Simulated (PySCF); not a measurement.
# C₃H₆O₄S: runs on many settings

Aim: see how C₃H₆O₄S (`C[C@H]1COS(=O)(=O)O1`) answers to the choice of functional, basis, grid and SCF options, and what happens with inputs that are wrong on purpose.

The runs use PySCF 2.14.0, with density-fitted response routines of our own; the level of theory stands in each step. All values are computed, except where a source is named. Atoms count from 0, in the outputs and in this text.

## (1) The molecule as given

14 atoms, charge 0, multiplicity 1; geometry from: GFN2-xTB.

Bonds of the start (Å): C0–C1 1.52, C1–C2 1.56, C2–O3 1.41, O3–S4 1.61, S4–O5 1.41, S4–O6 1.42, S4–O7 1.60, O7–C1 1.42, C0–H8 1.09, C0–H9 1.09, C0–H10 1.09, C1–H11 1.10, C2–H12 1.09, C2–H13 1.09.

## (2) Indirect couplings: revPBE/def2-SVP

What the job is given:

```
{"job": {"kind": "j", "xc": "revPBE", "basis": "def2-SVP"}, "charge": 0, "multiplicity": 1}
C      1.508080     0.603425    -0.339622
C      0.614323    -0.515211     0.177755
C     -0.426448     0.006197     1.215285
O     -1.697399    -0.358936     0.738112
S     -1.573096    -0.362760    -0.862485
O     -2.555989    -1.192306    -1.439398
O     -1.430914     0.975811    -1.317035
O     -0.147400    -1.085179    -0.871483
H      2.206747     0.205458    -1.070795
H      0.890873     1.359114    -0.819801
H      2.064374     1.046124     0.482701
H      1.212243    -1.332672     0.595164
H     -0.366178     1.096820     1.289603
H     -0.299893    -0.446358     2.199833
```

Method: revPBE/def2-SVP indirect spin-spin coupling, non-relativistic, gas phase.

Run with:

```console
OMP_NUM_THREADS=1 python probes_run.py task.json out
```

One launch serves the whole session: the jobs run in the order shown.

Log:

```text
coarse grid: 12952 points
cycle   1  E = -815.7561652602  dE =  2.101e+00  |g| = 1.394e+00  |ddm| = 4.445e+00
cycle   2  E = -814.4438969529  dE =  1.312e+00  |g| = 2.964e+00  |ddm| = 3.762e+00
cycle   3  E = -816.0738139321  dE = -1.630e+00  |g| = 4.869e-01  |ddm| = 2.902e+00
cycle   4  E = -816.1163153153  dE = -4.250e-02  |g| = 1.925e-01  |ddm| = 6.167e-01
cycle   5  E = -816.1224972817  dE = -6.182e-03  |g| = 5.321e-02  |ddm| = 1.636e-01
cycle   6  E = -816.1231078615  dE = -6.106e-04  |g| = 1.574e-02  |ddm| = 5.978e-02
cycle   7  E = -816.1231470710  dE = -3.921e-05  |g| = 8.050e-03  |ddm| = 1.866e-02
cycle   8  E = -816.1231592233  dE = -1.215e-05  |g| = 2.127e-03  |ddm| = 7.741e-03
cycle   9  E = -816.1231601466  dE = -9.233e-07  |g| = 4.842e-04  |ddm| = 2.460e-03
final grid: 122440 points
cycle  10  E = -816.2804828896  dE = -3.218e-05  |g| = 1.955e-02  |ddm| = 5.539e-02
cycle  11  E = -816.2803294502  dE =  1.534e-04  |g| = 3.383e-02  |ddm| = 4.283e-02
cycle  12  E = -816.2805562049  dE = -2.268e-04  |g| = 3.852e-03  |ddm| = 2.893e-02
cycle  13  E = -816.2805587884  dE = -2.584e-06  |g| = 1.497e-03  |ddm| = 4.494e-03
cycle  14  E = -816.2805592128  dE = -4.244e-07  |g| = 3.414e-04  |ddm| = 1.509e-03
cycle  15  E = -816.2805592379  dE = -2.512e-08  |g| = 6.513e-05  |ddm| = 3.978e-04
cycle  16  E = -816.2805592387  dE = -7.703e-10  |g| = 2.902e-05  |ddm| = 8.422e-05
converged SCF energy = -816.2805592387

Indirect spin-spin couplings (Hz)
  i      j    bonds     total        FC       PSO       DSO        SD
  0 C    1 C    1     81.096    81.627    -0.811     0.279         -
  0 C    2 C    2      2.987     3.034    -0.103     0.056         -
  0 C    3 O    3      0.093     0.096    -0.032     0.029         -
  0 C    4 S    3      0.266     0.239     0.025     0.002         -
  0 C    6 O    4     -2.273    -2.268     0.024    -0.029         -
  0 C    7 O    2     -4.013    -3.984     0.004    -0.033         -
  0 C    8 H    1    168.096   166.557     0.745     0.794         -
  0 C    9 H    1    170.368   168.951     0.516     0.902         -
  0 C   10 H    1    160.601   158.966     0.843     0.791         -
  0 C   11 H    2     -1.691    -1.632     0.013    -0.073         -
  0 C   12 H    3      5.968     5.774    -0.131     0.325         -
  0 C   13 H    3      2.633     2.684     0.181    -0.232         -
  1 C    2 C    1     61.272    60.919     0.009     0.344         -
  1 C    3 O    2     -2.649    -2.740     0.129    -0.038         -
  1 C    4 S    2      0.067     0.257    -0.215     0.025         -
  1 C    5 O    3      0.779     0.418     0.272     0.089         -
  1 C    6 O    3     -0.245    -0.260     0.014     0.001         -
  1 C    7 O    1     32.689    32.921    -0.024    -0.208         -
  1 C    8 H    2     -7.463    -7.445    -0.095     0.077         -
  1 C    9 H    2     -9.415    -9.421    -0.156     0.163         -
  1 C   10 H    2     -1.014    -1.170     0.073     0.084         -
  1 C   11 H    1    202.851   201.921    -0.421     1.351         -
  1 C   12 H    2     -2.153    -2.298    -0.046     0.191         -
  1 C   13 H    2     -3.318    -3.436     0.010     0.109         -
  2 C    3 O    1     33.687    33.978    -0.100    -0.190         -
  2 C    4 S    2      0.663     0.851    -0.211     0.023         -
  2 C    5 O    3      0.644     0.332     0.218     0.095         -
  2 C    6 O    3     -0.700    -0.697    -0.002    -0.001         -
  2 C    7 O    2     -1.820    -1.880     0.095    -0.035         -
  2 C    8 H    3     12.990    13.076     0.247    -0.333         -
  2 C    9 H    3      2.836     2.785    -0.160     0.211         -
  2 C   10 H    3      1.876     1.735    -0.051     0.191         -
  2 C   11 H    2     -3.357    -3.450    -0.017     0.109         -
  2 C   12 H    1    187.720   186.805    -0.353     1.268         -
  2 C   13 H    1    203.002   202.157    -0.325     1.169         -
  3 O   10 H    4     -0.183    -0.217    -0.101     0.135         -
  3 O   11 H    3      0.031     0.054    -0.133     0.110         -
  3 O   12 H    2     -3.430    -3.012    -0.363    -0.055         -
  3 O   13 H    2    -12.903   -12.383    -0.457    -0.062         -
  4 S   11 H    3      4.428     4.460     0.070    -0.102         -
  4 S   12 H    3      0.060     0.158    -0.109     0.011         -
  4 S   13 H    3      4.739     4.766     0.087    -0.114         -
  5 O    8 H    5      0.167     0.027    -0.064     0.203         -
  6 O   10 H    5     -0.165    -0.158    -0.072     0.065         -
  6 O   11 H    4     -0.762    -0.856    -0.190     0.284         -
  6 O   12 H    4     -0.203    -0.117     0.086    -0.172         -
  7 O    8 H    3     -1.084    -0.885    -0.080    -0.119         -
  7 O    9 H    3     -2.366    -2.282     0.030    -0.115         -
  7 O   10 H    3     -9.036    -9.181    -0.046     0.191         -
  7 O   11 H    2    -14.040   -13.607    -0.320    -0.113         -
  7 O   12 H    3     -0.033     0.081    -0.272     0.159         -
  7 O   13 H    3     -0.300    -0.276    -0.172     0.148         -
  8 H    9 H    2    -11.703   -11.466     1.772    -2.010         -
  8 H   10 H    2    -11.997   -11.600     2.023    -2.419         -
  8 H   11 H    3      2.570     2.464     0.131    -0.025         -
  8 H   12 H    4     -0.222     0.102     1.035    -1.360         -
  8 H   13 H    4     -0.254     0.164     1.101    -1.519         -
  9 H   10 H    2    -11.877   -11.573     1.860    -2.164         -
  9 H   11 H    3      7.703     8.474     1.723    -2.495         -
  9 H   12 H    4      0.421    -0.354    -1.256     2.031         -
  9 H   13 H    4     -0.515    -0.122     0.988    -1.381         -
 10 H   11 H    3      0.962     0.920     0.294    -0.252         -
 10 H   12 H    4      0.346    -0.216    -0.869     1.430         -
 11 H   12 H    3      3.565     4.088     1.286    -1.809         -
 11 H   13 H    3      6.271     5.790    -0.387     0.868         -
 12 H   13 H    2     -8.450    -8.206     1.482    -1.726         -
```

Wall time 16 s (1 thread of Intel Xeon 6975P-C, shared host).

This basis has no tight s functions, so the Fermi-contact terms are rough.

A choice of the couplings up to four bonds, sorted by the number of bonds, with means over like pairs; isotopes 13C, 1H, 17O, 33S:

| pair | bonds | J (Hz) | Fermi contact (Hz) | dihedral (°) |
| --- | --- | --- | --- | --- |
| C2–H13 | 1 | 203.0 | 202.2 | – |
| C1–H11 | 1 | 202.9 | 201.9 | – |
| C2–H12 | 1 | 187.7 | 186.8 | – |
| C0–H8 | 1 | 166.4 | 164.8 | – |
| C0–C1 | 1 | 81.1 | 81.6 | – |
| C1–C2 | 1 | 61.3 | 60.9 | – |
| C2–O3 | 1 | 33.7 | 34.0 | – |
| C1–O7 | 1 | 32.7 | 32.9 | – |
| O7–H11 | 2 | -14.0 | -13.6 | – |
| O3–H13 | 2 | -12.9 | -12.4 | – |
| H8–H9 | 2 | -11.9 | -11.5 | – |
| H12–H13 | 2 | -8.4 | -8.2 | – |
| C1–H8 | 2 | -6.0 | -6.0 | – |
| C0–O7 | 2 | -4.0 | -4.0 | – |
| O3–H12 | 2 | -3.4 | -3.0 | – |
| C2–H11 | 2 | -3.4 | -3.5 | – |
| C1–H13 | 2 | -3.3 | -3.4 | – |
| H11–H13 | 3 | 6.3 | 5.8 | 7 |
| C0–H12 | 3 | 6.0 | 5.8 | 5 |
| C2–H8 | 3 | 5.9 | 5.9 | – |
| S4–H13 | 3 | 4.7 | 4.8 | -152 |
| S4–H11 | 3 | 4.4 | 4.5 | 144 |
| O7–H8 | 3 | -4.2 | -4.1 | – |
| H8–H11 | 3 | 3.7 | 4.0 | – |
| H11–H12 | 3 | 3.6 | 4.1 | 130 |
| C0–H13 | 3 | 2.6 | 2.7 | -118 |
| C0–O6 | 4 | -2.3 | -2.3 | – |

The spin-dipole term was not solved, so all couplings lack that part.

The response was solved for the nuclei of C, H alone, so couplings that need other nuclei can be missing.

Quadrupole couplings from the field gradients of the same density:

| atom | isotope | eQq/h (MHz) | η |
| --- | --- | --- | --- |
| O3 | 17O | 10.2 | 0.86 |
| S4 | 33S | 10.2 | 0.66 |
| O7 | 17O | 10.0 | 0.87 |
| O5 | 17O | -7.563 | 0.38 |
| O6 | 17O | -7.357 | 0.11 |

## (3) Shielding tensors: PBE0/pcSseg-1 in benzene

The job, as its differences from that of step 2:

```diff
@@ -1,2 +1,2 @@
-{"job": {"kind": "j", "xc": "revPBE", "basis": "def2-SVP"}, "charge": 0, "multiplicity": 1}
+{"job": {"kind": "nmr", "xc": "PBE0", "basis": "pcSseg-1", "solvent": "benzene", "pop": false}, "charge": 0, "multiplicity": 1}
 C      1.508080     0.603425    -0.339622
```

Level: GIAO PBE0/pcSseg-1 NMR shielding, non-relativistic, IEF-PCM benzene.

Log:

```text
coarse grid: 12952 points
cycle   1  E = -815.9240790628  dE =  2.321e+00  |g| = 1.254e+00  |ddm| = 3.699e+00
cycle   2  E = -815.5039494069  dE =  4.201e-01  |g| = 2.006e+00  |ddm| = 2.097e+00
cycle   3  E = -816.1871885350  dE = -6.832e-01  |g| = 2.125e-01  |ddm| = 1.399e+00
cycle   4  E = -816.1943996344  dE = -7.211e-03  |g| = 8.295e-02  |ddm| = 1.883e-01
cycle   5  E = -816.1954931920  dE = -1.094e-03  |g| = 1.579e-02  |ddm| = 4.953e-02
cycle   6  E = -816.1955453268  dE = -5.213e-05  |g| = 4.041e-03  |ddm| = 1.374e-02
cycle   7  E = -816.1955482768  dE = -2.950e-06  |g| = 1.565e-03  |ddm| = 3.443e-03
final grid: 122440 points
cycle   8  E = -816.2882654767  dE = -3.565e-05  |g| = 1.320e-02  |ddm| = 2.695e-02
cycle   9  E = -816.2882388273  dE =  2.665e-05  |g| = 1.788e-02  |ddm| = 1.870e-02
cycle  10  E = -816.2882964032  dE = -5.758e-05  |g| = 2.197e-03  |ddm| = 1.133e-02
cycle  11  E = -816.2882972344  dE = -8.312e-07  |g| = 4.906e-04  |ddm| = 1.680e-03
cycle  12  E = -816.2882972731  dE = -3.873e-08  |g| = 1.489e-04  |ddm| = 3.939e-04
cycle  13  E = -816.2882972772  dE = -4.009e-09  |g| = 2.933e-05  |ddm| = 1.225e-04
cycle  14  E = -816.2882972773  dE = -1.610e-10  |g| = 9.251e-06  |ddm| = 2.726e-05
converged SCF energy = -816.2882972773

GIAO shielding tensors (ppm)
atom      isotropic    diamagn.    paramagn.     s11        s22        s33       span
  0 C      163.528     249.326     -85.798    149.580    157.017    183.985     34.404
  1 C      114.627     249.880    -135.253     80.075    105.010    158.797     78.722
  2 C      117.259     250.295    -133.036     90.183    107.613    153.981     63.798
  3 O      154.409     400.450    -246.040     18.341    136.642    308.245    289.905
  4 S      170.903    1052.599    -881.696     65.355    112.289    335.065    269.711
  5 O      127.405     394.232    -266.827     81.283    110.549    190.383    109.099
  6 O      108.840     400.445    -291.605     67.279    114.783    144.458     77.179
  7 O      146.000     403.382    -257.382     15.448    144.761    277.791    262.343
  8 H       29.890      29.547       0.343     25.633     27.222     36.815     11.182
  9 H       29.594      31.101      -1.507     24.038     31.200     33.544      9.507
 10 H       30.705      30.106       0.599     26.491     27.927     37.698     11.206
 11 H       26.853      31.252      -4.400     23.154     24.729     32.674      9.520
 12 H       27.737      31.606      -3.868     24.036     26.877     32.298      8.262
 13 H       26.934      29.902      -2.968     23.036     25.123     32.643      9.608
```

Run time: 17 s. Hardware: 1 thread of Intel Xeon 6975P-C, shared host; peak memory 0.84 GiB.

The references, computed at this level on geometries of the same kind, shield at (ppm): ¹H TMS 31.70, ¹³C TMS 187.3, ¹⁷O H2O 340.1. Their shielding less the atom's gives the shift. The references are single molecules in the same continuum, so shifts against H2O, NH3, PH3, H3PO4 or CFCl3 are not on the usual liquid scales and can be off by tens of ppm. Atoms listed in one row are averaged.

| atoms | environment | σ (ppm) | δ (ppm) |
| --- | --- | --- | --- |
| C1 | sp3 CH bonded to O | 114.6 | 72.7 |
| C2 | sp3 CH2 bonded to O | 117.3 | 70.1 |
| C0 | methyl carbon | 163.5 | 23.8 |
| H11 | hydrogen on an sp3 CH bonded to O | 26.85 | 4.85 |
| H13 | hydrogen on an sp3 CH2 bonded to O | 26.93 | 4.77 |
| H12 | hydrogen on an sp3 CH2 bonded to O | 27.74 | 3.97 |
| H8, H9, H10 | hydrogen on a methyl carbon | 30.06 | 1.64 |
| O6 | S=O oxygen | 108.8 | 231.3 |
| O5 | S=O oxygen | 127.4 | 212.7 |
| O7 | oxygen bonded to C, S, in a 5-membered ring | 146.0 | 194.1 |
| O3 | oxygen bonded to C, S, in a 5-membered ring | 154.4 | 185.7 |
| S4 | sulfonyl sulfur | 171 | – |

Ring of atoms C1, C2, O3, S4, O7: NICS(0) -9.5, NICS(1) -3.8, NICS(1)zz -5.7 ppm (means of both faces).

(Part 1 of 2 ends here.)
